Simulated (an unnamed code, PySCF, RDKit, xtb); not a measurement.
# SiCNF: a search for the lowest isomer, part 2 of 2

Only the formula SiCNF is given. Aim: find the structure of lowest free energy at 298.15 K, then its properties.

xtb, the unnamed code and PySCF; isolated molecules. Earlier steps stand in the parts before.

## 13. Frequencies after a tight-binding relaxation (GFN2-xTB)

Input file start.xyz:

```xyz
4
c703
C      0.645336    -0.022937     1.915218
F      0.140268    -2.066941    -1.085742
N      0.590777    -0.420841     0.808181
Si     0.682919    -0.568630    -0.948505
```

On the command line:

```
$ xtb start.xyz --gfn 2 --ohess tight
```

The log of the run, cut to the lines that bear on the results:

```text
* xtb version 6.7.1
[...]
          :  # basis functions                  22          :
[...]
          :  # electrons                        20          :
[...]
          :  Hamiltonian                  GFN2-xTB          :
[...]
          :  net charge                          0          :
          :  unpaired electrons                  0          :
[...]
   *** convergence criteria satisfied after 14 iterations ***
[...]
   *** GEOMETRY OPTIMIZATION CONVERGED AFTER 8 ITERATIONS ***
[...]
   *** convergence criteria satisfied after 3 iterations ***
[...]
         ::                     SUMMARY                     ::
         :::::::::::::::::::::::::::::::::::::::::::::::::::::
         :: total energy             -11.474072802958 Eh    ::
         :: gradient norm              0.000160017811 Eh/a0 ::
         :: HOMO-LUMO gap              2.719629619518 eV    ::
         ::.................................................::
         :: SCC energy               -11.580319875457 Eh    ::
         :: -> isotropic ES            0.009555898799 Eh    ::
         :: -> anisotropic ES          0.001102542581 Eh    ::
         :: -> anisotropic XC          0.002900554287 Eh    ::
         :: -> dispersion             -0.002127777258 Eh    ::
         :: repulsion energy           0.106247072499 Eh    ::
         :: add. restraining           0.000000000000 Eh    ::
         :: total charge              -0.000000000000 e     ::
         :::::::::::::::::::::::::::::::::::::::::::::::::::::
[...]
        10        2.0000           -0.3879079             -10.5555 (HOMO)
        11                         -0.2879633              -7.8359 (LUMO)
[...]
     #   Z          covCN         q      C6AA      α(0)
Molecule has the following symmetry elements: (sigma)
It seems to be the Cs point group
     1   6          0.920    -0.122    39.376    10.507
     2   9          0.705    -0.263    11.922     4.077
     3   7          1.730    -0.114    24.178     7.275
     4  14          1.534     0.499   183.884    28.899
[...]
          | TOTAL ENERGY              -11.474072802957 Eh   |
          | TOTAL ENTHALPY            -11.458824023336 Eh   |
          | TOTAL FREE ENERGY         -11.492056084002 Eh   |
          | GRADIENT NORM               0.000159742607 Eh/α |
[...]
```

## 14. Electronic excitations (TD-PBE0/def2-SVPD)

An in-house driver calls PySCF's response routines at TD-PBE0/def2-SVPD; it has no typed input.

The log of the run:

```text
coarse grid: 4864 points
cycle   1  E = -481.5195953257  dE =  3.144e-01  |g| = 5.303e-01  |ddm| = 2.560e+00
cycle   2  E = -481.4239464401  dE =  9.565e-02  |g| = 9.252e-01  |ddm| = 1.249e+00
cycle   3  E = -481.5734715032  dE = -1.495e-01  |g| = 7.013e-02  |ddm| = 6.883e-01
cycle   4  E = -481.5745365773  dE = -1.065e-03  |g| = 2.362e-02  |ddm| = 1.113e-01
cycle   5  E = -481.5746971512  dE = -1.606e-04  |g| = 2.944e-03  |ddm| = 3.332e-02
cycle   6  E = -481.5746986042  dE = -1.453e-06  |g| = 1.905e-03  |ddm| = 5.284e-03
final grid: 45736 points
cycle   7  E = -481.6329078285  dE = -2.749e-06  |g| = 4.344e-03  |ddm| = 1.806e-02
cycle   8  E = -481.6328957150  dE =  1.211e-05  |g| = 8.378e-03  |ddm| = 1.225e-02
cycle   9  E = -481.6329128589  dE = -1.714e-05  |g| = 9.628e-04  |ddm| = 7.068e-03
cycle  10  E = -481.6329130918  dE = -2.329e-07  |g| = 6.938e-05  |ddm| = 1.065e-03
cycle  11  E = -481.6329130923  dE = -5.286e-10  |g| = 4.767e-05  |ddm| = 8.930e-05
cycle  12  E = -481.6329130926  dE = -3.638e-10  |g| = 8.821e-06  |ddm| = 3.654e-05
converged SCF energy = -481.6329130926

Static polarisability (au): isotropic 43.183, principal 35.335 36.839 57.374

Singlet excitations
state   eV       nm        f      main configurations
  1   4.2263    293.4   0.06814   H->L 0.96
  2   5.1666    240.0   0.00605   H-1->L 0.95
  3   6.2859    197.2   0.08960   H->L+1 0.85, H-3->L 0.11
  4   6.3792    194.4   0.00572   H-2->L 0.96
  5   6.8958    179.8   0.08282   H-3->L 0.66, H-1->L+1 0.21
  6   7.4346    166.8   0.16888   H-1->L+1 0.76, H-3->L 0.14
  7   7.5581    164.0   0.01918   H->L+2 0.96
  8   8.1037    153.0   0.08517   H->L+3 0.83, H->L+4 0.11

Triplet excitations (Tamm-Dancoff, eV): 2.4478 4.0526 4.8837
```

The roots found:

```csv
excited state,energy (eV),strength
1,4.226,0.0681
2,5.167,0.0060
3,6.286,0.0896
4,6.379,0.0057
5,6.896,0.0828
6,7.435,0.1689
7,7.558,0.0192
8,8.104,0.0852
```

## 15. NMR shieldings (GIAO PBE0/pcSseg-1)

An in-house driver calls PySCF's response routines at GIAO PBE0/pcSseg-1; it has no typed input.

The log of the run:

```text
coarse grid: 4864 points
cycle   1  E = -481.7477937327  dE =  3.368e-01  |g| = 5.836e-01  |ddm| = 2.004e+00
cycle   2  E = -481.6442831250  dE =  1.035e-01  |g| = 1.006e+00  |ddm| = 8.874e-01
cycle   3  E = -481.8071454710  dE = -1.629e-01  |g| = 7.436e-02  |ddm| = 5.223e-01
cycle   4  E = -481.8082362808  dE = -1.091e-03  |g| = 2.571e-02  |ddm| = 8.176e-02
cycle   5  E = -481.8083988420  dE = -1.626e-04  |g| = 3.011e-03  |ddm| = 2.340e-02
cycle   6  E = -481.8083997180  dE = -8.759e-07  |g| = 2.189e-03  |ddm| = 3.423e-03
final grid: 45736 points
cycle   7  E = -481.8355135951  dE = -6.134e-06  |g| = 5.703e-03  |ddm| = 1.004e-02
cycle   8  E = -481.8354970941  dE =  1.650e-05  |g| = 1.063e-02  |ddm| = 8.567e-03
cycle   9  E = -481.8355200014  dE = -2.291e-05  |g| = 1.005e-03  |ddm| = 5.872e-03
cycle  10  E = -481.8355202713  dE = -2.699e-07  |g| = 1.861e-04  |ddm| = 1.002e-03
cycle  11  E = -481.8355202785  dE = -7.225e-09  |g| = 5.068e-05  |ddm| = 1.636e-04
cycle  12  E = -481.8355202788  dE = -3.211e-10  |g| = 1.983e-05  |ddm| = 3.130e-05
converged SCF energy = -481.8355202788

GIAO shielding tensors (ppm)
atom      isotropic    diamagn.    paramagn.     s11        s22        s33       span
  0 C      -39.170     256.581    -295.751   -170.444   -163.006    215.940    386.384
  1 F      117.762     470.777    -353.015   -237.646    279.122    311.809    549.455
  2 N        1.555     335.388    -333.833   -177.790   -148.916    331.369    509.159
  3 Si     270.672     875.116    -604.444    -61.014    341.157    531.873    592.888
```

Isotropic shieldings (absolute, not shifts):

```csv
atoms,shielding (ppm)
C1,-39.2
F2,117.8
N3,1.6
Si4,270.7
```

## 16. The cation at the same geometry (PBE0/def2-TZVPD)

Input file input.yaml:

```yaml
crystal:
  periodic: [false, false, false]
  atoms:
    - symbol: C
      position_ang: [0.645336, -0.022937, 1.915218]
    - symbol: F
      position_ang: [0.140268, -2.066941, -1.085742]
    - symbol: "N"
      position_ang: [0.590777, -0.420841, 0.808181]
    - symbol: Si
      position_ang: [0.682919, -0.568630, -0.948505]
basis:
  gaussian: {orbitals: def2-TZVPD}
total_charge: 1
magnetization: {spin_polarized: true, initial_magnetization: 1}
hamiltonian: {xc: pbe0}
```

On the command line:

```
$ dft run input.yaml --threads 2 --pin off --max-ram 4350MiB --events-out events.jsonl --progress --plain --runs-dir runs
```

The log of the run:

```text
Warning: RAYON_NUM_THREADS=2 ignored (pool sized by the plan → 2); use --threads N
[... 2 set-up lines as earlier in the session ...]
  parameter a = 0.25
  parameter kappa = 0.804
  parameter beta = 0.06672455060314922
  exchange = (1 - a)*pbe_x(kappa = kappa, mu = beta*pi^2/3) + a*exact_x
  correlation = pbe_c(beta = beta)
846 factors; their error is unknown
mean field evaluation 1: about -13087.2726 eV, gradient 6.9e1 eV
mean field evaluation 2: about -13017.4403 eV, gradient 1.4e2 eV
mean field evaluation 4: about -13100.3404 eV, gradient 2.7e1 eV
mean field evaluation 8: about -13104.0713 eV, gradient 3.4e-1 eV
mean field evaluation 16: about -13104.0980 eV, gradient 4.2e-3 eV
mean field -13104.09804801 eV, -481.5667209878 hartree, gradient 4.4e-5 eV, S^2 0.763219; 2 other end points of the search recorded, 0 dependent functions left out
reference -13104.09807936 eV, -481.5667221399 hartree; 18, 17 occupied and 139, 140 virtual orbitals, 846 factors
Total energy: -13104.09807936 eV, -481.5667221399 hartree
```

Wall time 4.5 s (2 threads of Arm Neoverse V2, shared host).

Difference from the parent: 10.69 eV.

## 17. The anion at the same geometry (PBE0/def2-TZVPD)

Input file input.yaml:

```yaml
basis:
  gaussian:
    orbitals: def2-TZVPD
crystal:
  periodic: [false, false, false]
  atoms:
    - {symbol: C, position_ang: [0.645336, -0.022937, 1.915218]}
    - {symbol: F, position_ang: [0.140268, -2.066941, -1.085742]}
    - {symbol: N, position_ang: [0.590777, -0.420841, 0.808181]}
    - {symbol: Si, position_ang: [0.682919, -0.568630, -0.948505]}
total_charge: -1
magnetization:
  spin_polarized: true
  initial_magnetization: 1
hamiltonian:
  xc: pbe0
scf:
  lower_state_search: "off"
```

On the command line:

```
$ dft run input.yaml --threads 2 --pin off --max-ram 4350MiB --events-out events.jsonl --progress --plain --runs-dir runs
```

The log of the run, cut to the lines that bear on the results:

```text
Warning: RAYON_NUM_THREADS=2 ignored (pool sized by the plan → 2); use --threads N
[... 2 set-up lines as earlier in the session ...]
[...]
846 factors; their error is unknown
[...]
mean field -13115.96719399 eV, -482.0029040572 hartree, gradient 6.6e-6 eV, S^2 0.764489; 0 other end points of the search recorded, 0 dependent functions left out
reference -13115.96722706 eV, -482.0029052726 hartree; 19, 18 occupied and 138, 139 virtual orbitals, 846 factors
Total energy: -13115.96722706 eV, -482.0029052726 hartree
Checks for a lower state left out: stability, starts, cluster_reference, orbital_swaps, neighbouring_geometries, increment
```

It took 2.1 s on 2 threads of Arm Neoverse V2, shared host.

Parent less the species with the added electron: 1.17 eV.

## 18. The triplet at the same geometry (PBE0/def2-TZVPD)

Input file input.yaml:

```yaml
crystal:
  periodic: [false, false, false]
  atoms:
    - {symbol: C, position_ang: [0.645336, -0.022937, 1.915218]}
    - {symbol: F, position_ang: [0.140268, -2.066941, -1.085742]}
    - {symbol: "N", position_ang: [0.590777, -0.420841, 0.808181]}
    - {symbol: Si, position_ang: [0.682919, -0.568630, -0.948505]}
basis:
  gaussian:
    orbitals: def2-TZVPD
magnetization:
  spin_polarized: true
  initial_magnetization: 2
hamiltonian:
  xc: {name: PBE0}
```

On the command line:

```
$ dft run input.yaml --threads 2 --pin off --max-ram 4350MiB --events-out events.jsonl --progress --plain --runs-dir runs
```

The log of the run, cut to the lines that bear on the results:

```text
Warning: RAYON_NUM_THREADS=2 ignored (pool sized by the plan → 2); use --threads N
[... 7 set-up lines as earlier in the session ...]
846 factors; their error is unknown
mean field evaluation 1: about -13101.2820 eV, gradient 4.6e1 eV
mean field evaluation 2: about -13020.8992 eV, gradient 1.2e2 eV
mean field evaluation 4: about -13106.1541 eV, gradient 3.0e1 eV
mean field evaluation 8: about -13112.2458 eV, gradient 4.1e-1 eV
mean field evaluation 16: about -13112.2726 eV, gradient 8.1e-4 eV
mean field -13112.27261309 eV, -481.8671307135 hartree, gradient 5.6e-5 eV, S^2 2.004526; 0 other end points of the search recorded, 0 dependent functions left out
reference -13112.27264784 eV, -481.8671319906 hartree; 19, 17 occupied and 138, 140 virtual orbitals, 846 factors
Total energy: -13112.27264784 eV, -481.8671319906 hartree
```

It took 3.3 s on 2 threads of Arm Neoverse V2, shared host.

It lies 2.52 eV above the singlet.

## 19. Stability of the closed-shell solution (PBE0/def2-SVP)

Changes to start.xyz since step 13:

```diff
@@ -1,3 +1,3 @@
 4
-c703
+
 C      0.645336    -0.022937     1.915218
```

Input file run.py:

```python
from pyscf import gto, dft

mol = gto.Mole()
mol.atom = 'start.xyz'
mol.basis = 'def2-svp'
mol.max_memory = 3100
mol.verbose = 3
mol.build()

mf = dft.RKS(mol)
mf.xc = 'pbe0'
mf = mf.density_fit(auxbasis='def2-universal-jkfit')
mf.max_cycle = 100
mf.grids.level = 3
mf.kernel()
if not mf.converged:
    mf = mf.newton().run(mf.mo_coeff, mf.mo_occ)

e_tot = mf.e_tot
print('Final energy', e_tot)
mo_i, mo_e, stable_i, stable_e = mf.stability(internal=True, external=True, return_status=True)
print('stable: internal', stable_i, 'external', stable_e)
```

On the command line:

```
$ OMP_NUM_THREADS=2 python run.py
```

The log of the run:

```text
converged SCF energy = -481.617679242388
Final energy -481.61767924238825
<class 'pyscf.df.df_jk.DFRKS'> wavefunction is stable in the internal stability analysis
<class 'pyscf.df.df_jk.DFRKS'> wavefunction is stable in the real -> complex stability analysis
<class 'pyscf.df.df_jk.DFRKS'> wavefunction is stable in the RHF/RKS -> UHF/UKS stability analysis
stable: internal True external True
```

## 20. Summary of results

The summary covers parts 1 to 2.

```
                                                    quantity                                                                   value
                                      lowest structure found                                            [C][N][Si][F] ‡, singlet, Cs
                                               next finalist                             N#C[Si]F, singlet, 2.9 kcal/mol higher in G
                   share at equilibrium, among the finalists                                                                  99.3 %
                                                      funnel  17 starts, 7 minima at GFN2-xTB, 8 screening runs, 3 relaxed, 3 ranked
harmonic wavenumbers, lowest and highest (PBE0-D4/def2-TZVP)                                                       127 and 2129 cm⁻¹
                         rotational constants, same geometry                                             0.7712, 0.1386, 0.1175 cm⁻¹
                             dipole moment (PBE0/def2-TZVPD)                                                                  2.18 D
                               HOMO energy (PBE0/def2-TZVPD)                                                                -8.41 eV
                               LUMO energy (PBE0/def2-TZVPD)                                                                -3.13 eV
                             HOMO–LUMO gap (PBE0/def2-TZVPD)                                                                 5.28 eV
                       lowest excitation (TD-PBE0/def2-SVPD)                                                     4.23 eV (f = 0.068)
                strongest of the states computed, same level                                                     7.43 eV (f = 0.169)
         lowest triplet excitation, same level, Tamm-Dancoff                                                                 2.45 eV
                                  vertical ionisation energy                                                                10.69 eV
                                  vertical electron affinity                                                                 1.17 eV
                               vertical triplet less singlet                                                                +2.52 eV
```

What this shows: `[C][N][Si][F]` ‡ comes out lowest. It came from a random start; the drawn patterns missed it. The margin, 2.9 kcal/mol, is modest. HF/STO-3G, r2SCAN-D4/def2-SVP, PBE0-D4/def2-TZVP and HF/def2-TZVPP already put its bonding pattern lowest among the structures in one piece; MP2/def2-TZVPP favours the singlet N#C[Si]F. Lowest found is not proven lowest: the search is finite, and each finalist counts with one conformer. The lowest isomer need not be the one that is made and kept in a bottle, which depends on barriers.

‡ marks the bonded skeleton alone, with all bonds drawn single: no Lewis structure was assigned that passes a check against the bond lengths.
